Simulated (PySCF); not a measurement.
# One shape, several levels: C4H8O3 (2-methoxy-1,3-dioxolane)

Aim: a comparison of 6 runs (M06-2X/6-31G*, PBE/6-31G*, PBE0/6-31G*, TPSS/6-31G*, r2SCAN/6-31G*, revPBE/6-31G*) of C4H8O3 (2-methoxy-1,3-dioxolane). Input form: a Python script.

Program for the calculation: PySCF 2.14.0.

1 further run of the same task is left out (set aside as unsound or not needed).

## Step 1: The system as given

C4H8O3: 15 atoms, total charge 0, spin state singlet. SMILES: `COC1OCCO1`. Geometry: relaxed at GFN2-xTB. This is one conformer, not always the lowest.

Bond lengths: C1–O2 1.411 Å, O2–C3 1.395 Å, C3–O4 1.394 Å, O4–C5 1.419 Å, C5–C6 1.544 Å, C3–O7 1.377 Å, C6–O7 1.420 Å, C1–H8 1.087 Å, C1–H9 1.096 Å, C1–H10 1.094 Å, C3–H11 1.102 Å, C5–H12 1.091 Å, C5–H13 1.094 Å, C6–H14 1.090 Å, C6–H15 1.094 Å. Some angles: C1–O2–C3 113.9°, O2–C3–O4 112.0°, O2–C3–O7 109.0°, O4–C3–O7 106.8°, C3–O4–C5 106.2°, O4–C5–C6 104.0°, C5–C6–O7 103.7°, C3–O7–C6 106.0°, O2–C1–H8 106.0°, O2–C1–H9 110.7°.

## Step 2: A single-point energy at M06-2X/6-31G(d) (spherical functions) (run 1)

Contents of input.py:

```python
from pyscf import gto, dft

molecule = gto.M(
    atom='''
C    0.482830  -1.458910   1.746170
O   -0.175120  -1.154480   0.535480
C    0.610000  -0.440470  -0.369980
O    0.802070   0.880260   0.033330
C   -0.332180   1.602710  -0.420460
C   -0.942000   0.693030  -1.509310
O   -0.034430  -0.395820  -1.585920
H   -0.238460  -2.004700   2.349290
H    1.363980  -2.083030   1.560840
H    0.792330  -0.546250   2.264050
H    1.597900  -0.915650  -0.485470
H    0.020680   2.559920  -0.806060
H   -1.031680   1.767440   0.404300
H   -0.980360   1.159700  -2.493930
H   -1.935550   0.336250  -1.222340
''',
    basis='6-31g*',
    max_memory=1860,
    spin=0,
    verbose=4,
    charge=0,
)

myscf = dft.RKS(molecule)
myscf.xc = 'm06-2x'
myscf.conv_tol = 1e-10
myscf.grids.level = 5
myscf.kernel()
if not myscf.converged:
    myscf = myscf.newton().run(myscf.mo_coeff, myscf.mo_occ)

etot = myscf.e_tot
print('Final energy', etot)
```

Run with:

```bash
$ OMP_NUM_THREADS=1 python input.py
```

What it wrote:

```text
PySCF version 2.14.0

[... 86 lines left out ...]
converged SCF energy = -382.718470601323
Final energy -382.7184706013233
```

It took 95 s on 1 thread of Arm Neoverse V2, shared host; peak memory 0.7 GiB.

## Step 3: The energy at PBE/6-31G(d) (spherical functions) (run 2)

Contents of calc.py:

```python
# COC1OCCO1
from pyscf import gto, dft

system = gto.M(
    atom='''
C        0.482830      -1.458910       1.746170
O       -0.175120      -1.154480       0.535480
C        0.610000      -0.440470      -0.369980
O        0.802070       0.880260       0.033330
C       -0.332180       1.602710      -0.420460
C       -0.942000       0.693030      -1.509310
O       -0.034430      -0.395820      -1.585920
H       -0.238460      -2.004700       2.349290
H        1.363980      -2.083030       1.560840
H        0.792330      -0.546250       2.264050
H        1.597900      -0.915650      -0.485470
H        0.020680       2.559920      -0.806060
H       -1.031680       1.767440       0.404300
H       -0.980360       1.159700      -2.493930
H       -1.935550       0.336250      -1.222340
''',
    max_memory=1860,
    charge=0,
    verbose=3,
    basis='6-31g*',
)

mf = dft.RKS(system)
mf.xc = 'pbe'
mf.grids.level = 5
mf.conv_tol = 1e-10
mf.kernel()
if not mf.converged:
    mf = mf.newton().run(mf.mo_coeff, mf.mo_occ)

energy = mf.e_tot
print('E = %.10f Eh' % energy)
```

Run with:

```bash
$ OMP_NUM_THREADS=1 python calc.py
```

What it wrote:

```text
converged SCF energy = -382.425620113725
E = -382.4256201137 Eh
```

Run time: 48 s. Hardware: 1 thread of Arm Neoverse V2, shared host; peak memory 0.64 GiB.

Runs 3 to 5 aren't shown in full; the table further down has their settings and results.

## Step 4: A single-point energy at revPBE/6-31G(d) (spherical functions) (run 6)

Contents of input.py:

```python
from pyscf import gto, dft

mol = gto.M(
    atom='''
C      0.482830    -1.458910     1.746170
O     -0.175120    -1.154480     0.535480
C      0.610000    -0.440470    -0.369980
O      0.802070     0.880260     0.033330
C     -0.332180     1.602710    -0.420460
C     -0.942000     0.693030    -1.509310
O     -0.034430    -0.395820    -1.585920
H     -0.238460    -2.004700     2.349290
H      1.363980    -2.083030     1.560840
H      0.792330    -0.546250     2.264050
H      1.597900    -0.915650    -0.485470
H      0.020680     2.559920    -0.806060
H     -1.031680     1.767440     0.404300
H     -0.980360     1.159700    -2.493930
H     -1.935550     0.336250    -1.222340
''',
    basis='6-31g*',
    spin=0,
    verbose=3,
    max_memory=1860,
)

mf = dft.RKS(mol)
mf.xc = 'revpbe'
mf.conv_tol = 1e-10
mf.grids.level = 5
mf.kernel()
if not mf.converged:
    mf = mf.newton().run(mf.mo_coeff, mf.mo_occ)

etot = mf.e_tot
print('E = %.10f Eh' % etot)
```

Run with:

```bash
$ OMP_NUM_THREADS=1 python input.py
```

What it wrote:

```text
converged SCF energy = -382.750173718997
E = -382.7501737190 Eh
```

Wall time 45 s (1 thread of Arm Neoverse V2, shared host); peak memory 0.64 GiB.

## Step 5: All runs side by side

```tsv
run	level	energy (Eh)	dipole moment (D)	HOMO energy (eV)	LUMO energy (eV)	wall time
1	M06-2X/6-31G* (spherical functions)	-382.718471	1.35	-8.99	3.58	95 s
2	PBE/6-31G* (spherical functions)	-382.425620	1.23	-5.55	1.68	48 s
3	PBE0/6-31G* (spherical functions)	-382.453523	1.32	-7.31	2.72	46 s
4	TPSS/6-31G* (spherical functions)	-382.929726	1.26	-5.69	1.97	95 s
5	r2SCAN/6-31G* (spherical functions)	-382.664213	1.30	-5.98	2.07	94 s
6	revPBE/6-31G* (spherical functions)	-382.750174	1.21	-5.51	1.79	45 s
```

## Step 6: Summary of results

| quantity | value |
| --- | --- |
| run 6: total energy | -382.75017 Eh |
| run 6: dipole moment | 1.21 D |
| run 6: HOMO energy | -5.51 eV |
| run 6: LUMO energy | 1.79 eV |
| run 6: HOMO–LUMO gap | 7.31 eV |

In words: The dipole moment (its size) runs from 1.21 D (revPBE/6-31G*) to 1.35 D (M06-2X/6-31G*). The HOMO–LUMO gap runs from 7.22 eV (PBE/6-31G*) to 12.57 eV (M06-2X/6-31G*). Totals of different functionals can't be ranked against each other. All runs together took 7.1 min, the longest 95 s.
